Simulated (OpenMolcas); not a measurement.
# TiF4 (SMILES [F][Ti]([F])([F])[F]): a chain of runs

Aim: the energy (HF/ANO-RCC-MB), then the excited states (CASSCF(4,7)/ANO-RCC-VDZP), then the excited states (CASPT2(4,7)/ANO-RCC-VDZP) of TiF4. 

The results are computed with OpenMolcas 26.06.

### 1 The molecule

TiF4: 5 atoms, total charge 0, spin state singlet. SMILES: `[F][Ti]([F])([F])[F]`. The shape comes from GFN2-xTB, which is rough for such elements, and wasn't checked as a minimum.

Bond lengths: F1–Ti2 1.692 Å, Ti2–F3 1.692 Å, Ti2–F4 1.692 Å, Ti2–F5 1.692 Å. Angles: F1–Ti2–F3 109.5°, F1–Ti2–F4 109.4°, F1–Ti2–F5 109.5°, F3–Ti2–F4 109.5°, F3–Ti2–F5 109.6°, F4–Ti2–F5 109.4°.

### 2 A single-point energy at HF/ANO-RCC-MB (DKH2) (run 1)

Contents of step1.input:

```
&gateway
  coord
  5
  bohr
  F      0.32079991    -1.39165101     2.86155558
  Ti    -0.00028346     0.00141729     0.00060471
  F     -2.29983449     2.21936995     0.14726636
  F     -0.78389619    -2.20680327    -2.17567948
  F      2.76319533     1.37768593    -0.83374717
  basis = ANO-RCC-MB
  group = NoSym

&seward

&scf
  prorbitals = 0
```

Run with:

```
$ export MOLCAS_MEM=1860
$ pymolcas step1.input > step1.log
```

What it wrote:

```text
--- Start Module: gateway ---
[...]
--- Stop Module: gateway /rc=_RC_ALL_IS_WELL_ ---
--- Start Module: seward ---
[...]
      Basis functions           38
--- Stop Module: seward /rc=_RC_ALL_IS_WELL_ ---
[...]
--- Start Module: scf ---
[...]
       Convergence after  10 Iterations
[...]
::    Total SCF energy                              -1251.0908389757
[...]
      Total spin, S                                     0.0000000000
[...]
      Total electronic charge=   58.000000
      Total            charge=   -0.000000
[...]
      Dipole Moment (debye):
      Origin of the operator (angstrom)=   -0.0000    0.0002    0.0001
                   X= -1.4662E-03               Y=  8.3290E-03               Z=  3.1631E-03           Total=  9.0293E-03
      Quadrupole Moment (debye*angstrom):
[...]
--- Stop Module: scf /rc=_RC_ALL_IS_WELL_ ---
[...]
```

Wall time 3.9 s (1 thread of AMD EPYC 9R45 (Zen 5), shared host); peak memory 0.42 GiB.

### 3 The vertical excitations at CASSCF(4,7)/ANO-RCC-VDZP (DKH2, RICD fitting, 3 states averaged) (run 2)

Contents of step2.input:

```
&gateway
 coord
 5
 bohr
 F      0.32079991    -1.39165101     2.86155558
 Ti    -0.00028346     0.00141729     0.00060471
 F     -2.29983449     2.21936995     0.14726636
 F     -0.78389619    -2.20680327    -2.17567948
 F      2.76319533     1.37768593    -0.83374717
 basis
 ANO-RCC-MB
 group
 NoSym

&seward

&rasscf
 fileorb
 $CurrDir/step1.ScfOrb
 alter
 2
 1 18 28
 1 19 29
 spin
 1
 nactel
 4 0 0
 inactive
 27
 ras2
 7
 ciroot
 3 3 1
 orblisting
 Nothing
>>> COPY $Project.RunFile RUNFIL1
>>> COPY $Project.RasOrb INPORB

&gateway
 coord
 5
 bohr
 F      0.32079991    -1.39165101     2.86155558
 Ti    -0.00028346     0.00141729     0.00060471
 F     -2.29983449     2.21936995     0.14726636
 F     -0.78389619    -2.20680327    -2.17567948
 F      2.76319533     1.37768593    -0.83374717
 basis
 ANO-RCC-VDZP
 group
 NoSym
 ricd

&seward
>>> COPY $Project.RunFile RUNFIL2

&expbas

&rasscf
 fileorb
 $Project.ExpOrb
 spin
 1
 nactel
 4 0 0
 inactive
 27
 ras2
 7
 ciroot
 3 3 1
 orblisting
 Nothing
```

Run with:

```
$ export MOLCAS_MEM=1860
$ pymolcas step2.input > step2.log
```

What it wrote (excerpt; [...] marks lines left out):

```text
--- Start Module: gateway ---
[...]
--- Stop Module: gateway /rc=_RC_ALL_IS_WELL_ ---
[...]
      Basis functions           38
[...]
      Number of active orbitals                  7
[...]
      Spin quantum number                      0.0
[...]
      Active orbitals                            7
[...]
      Number of CSFs                           196
[...]
      Number of root(s) required                 3
[...]
      Convergence after 97 iterations
[...]
      Natural orbitals and occupation numbers for root  1
      sym 1:   1.992079   1.969630   0.002327   0.000070   0.002008   0.030960   0.002926
      Natural orbitals and occupation numbers for root  2
      sym 1:   1.991998   0.999334   0.002349   1.000756   0.001495   0.000074   0.003993
      Natural orbitals and occupation numbers for root  3
      sym 1:   1.993626   0.996235   1.003864   0.000049   0.002090   0.000196   0.003939
      ************************************************************************************************************************
      *                                                    Final results                                                     *
[...]
::    RASSCF root number  1 Total energy:  -1251.08028537
::    RASSCF root number  2 Total energy:  -1250.84783606
::    RASSCF root number  3 Total energy:  -1250.84558888
[...]
      Basis functions           90
[...]
--- Start Module: expbas ---
[...]
--- Start Module: rasscf ---
[...]
      Convergence after 41 iterations
[...]
      Natural orbitals and occupation numbers for root  1
      sym 1:   1.988709   1.959966   0.002722   0.000058   0.003851   0.040316   0.004377
      Natural orbitals and occupation numbers for root  2
      sym 1:   1.988681   1.000335   0.002866   0.999375   0.002844   0.000090   0.005809
      Natural orbitals and occupation numbers for root  3
      sym 1:   1.990583   0.975045   1.024919   0.000123   0.003704   0.000211   0.005416
      ************************************************************************************************************************
      *                                                    Final results                                                     *
[...]
::    RASSCF root number  1 Total energy:  -1251.25443087
::    RASSCF root number  2 Total energy:  -1251.01001026
::    RASSCF root number  3 Total energy:  -1251.00746203
[...]
      Total electronic charge=   58.000000
      Total            charge=   -0.000000
[...]
```

Wall time 24 s (1 thread of AMD EPYC 9R45 (Zen 5), shared host); peak memory 0.42 GiB.

### 4 The vertical excitations at CASPT2(4,7)/ANO-RCC-VDZP (DKH2, RICD fitting, ipea shift 0.25 Eh, pt2 variant MS, 3 states averaged) (run 3)

Contents of step3.inp:

```
* F4Ti CASPT2

&GATEWAY
  Coord
  5
  bohr
  F      0.32079991    -1.39165101     2.86155558
  Ti    -0.00028346     0.00141729     0.00060471
  F     -2.29983449     2.21936995     0.14726636
  F     -0.78389619    -2.20680327    -2.17567948
  F      2.76319533     1.37768593    -0.83374717
  Basis
  ANO-RCC-VDZP
  Group
  NoSym
  RICD

&SEWARD

&RASSCF
  FileOrb
  $CurrDir/step2.RasOrb
  Spin
  1
  Nactel
  4 0 0
  Inactive
  27
  Ras2
  7
  CIRoot
  3 3 1
  OrbListing
  Nothing

&CASPT2
  Multistate
  all
  Imaginary
  0.2

&RASSI
  NrOfJobIphs
  1 all
  IphNames
  JOBMIX
  EJob
```

Run with:

```
$ export MOLCAS_MEM=1860
$ pymolcas step3.inp > step3.log
```

What it wrote (excerpt; [...] marks lines left out):

```text
--- Start Module: gateway ---
[...]
      Basis functions           90
[...]
      Number of active orbitals                  7
[...]
      Spin quantum number                      0.0
[...]
      Active orbitals                            7
[...]
      Number of CSFs                           196
[...]
      Number of root(s) required                 3
[...]
      Convergence after  4 iterations
[...]
      printout of CI-coefficients larger than  0.05 for root  1
      energy=   -1251.254431
      conf/sym  1111111     Coeff  Weight
             1  2200000  -0.95541 0.91281
             9  2u000d0   0.26182 0.06855
            44  2000020   0.10799 0.01166
[...]
      Natural orbitals and occupation numbers for root  1
      sym 1:   1.988710   1.959966   0.002722   0.000058   0.003851   0.040316   0.004377
      Natural orbitals and occupation numbers for root  2
      sym 1:   1.988681   1.000341   0.002866   0.999369   0.002844   0.000090   0.005809
      Natural orbitals and occupation numbers for root  3
      sym 1:   1.990583   0.975049   1.024915   0.000123   0.003704   0.000211   0.005416
      ************************************************************************************************************************
      *                                                    Final results                                                     *
[...]
::    RASSCF root number  1 Total energy:  -1251.25443053
::    RASSCF root number  2 Total energy:  -1251.01001045
[...]
      Dipole Moment (debye):
      Origin of the operator (angstrom)=   -0.0000    0.0002    0.0001
                   X=  5.3138E+00               Y=  2.4393E+00               Z= -1.5643E+00           Total=  6.0526E+00
      Quadrupole Moment (debye*angstrom):
[...]
::    MS-CASPT2 Root  3     Total energy:  -1252.05386244
[...]
::    RASSI State    1     Total energy:   -1252.35300688443613
::    RASSI State    2     Total energy:   -1252.05406161757719
::    RASSI State    3     Total energy:   -1252.05386244073907
[...]
  SPIN-FREE ENERGIES:
  (Shifted by EMIN (a.u.) =      -1252.3530068844)
 SF State       Relative EMIN(au)   Rel lowest level(eV)    D:o, cm**(-1)
     1             0.0000000000        0.0000000000              0.0000
     2             0.2989452669        8.1347151229          65610.9022
     3             0.2991444437        8.1401350008          65654.6165
[...]
--- Stop Module: rassi /rc=_RC_ALL_IS_WELL_ ---
[...]
```

Wall time 16 s (1 thread of AMD EPYC 9R45 (Zen 5), shared host); peak memory 0.18 GiB.

### 5 What came out

```
                           quantity                                                                value
 run 1, HF/ANO-RCC-MB: total energy                                                       -1251.09084 Eh
run 1, HF/ANO-RCC-MB: dipole moment                                                               0.01 D
  run 1, HF/ANO-RCC-MB: HOMO energy                                                            -17.39 eV
  run 1, HF/ANO-RCC-MB: LUMO energy                                                              1.17 eV
run 1, HF/ANO-RCC-MB: HOMO–LUMO gap                                                             18.56 eV
    run 2, CASSCF(4,7)/ANO-RCC-VDZP  no result (a known fault or a wrong state: its values are left out)
    run 3, CASPT2(4,7)/ANO-RCC-VDZP  no result (a known fault or a wrong state: its values are left out)
```

Mulliken charges (run 1, HF/ANO-RCC-MB) run from -0.49 on F3 to +1.96 on Ti2. 2 of the 3 runs ended normally but are set aside, since settings or state are in doubt.
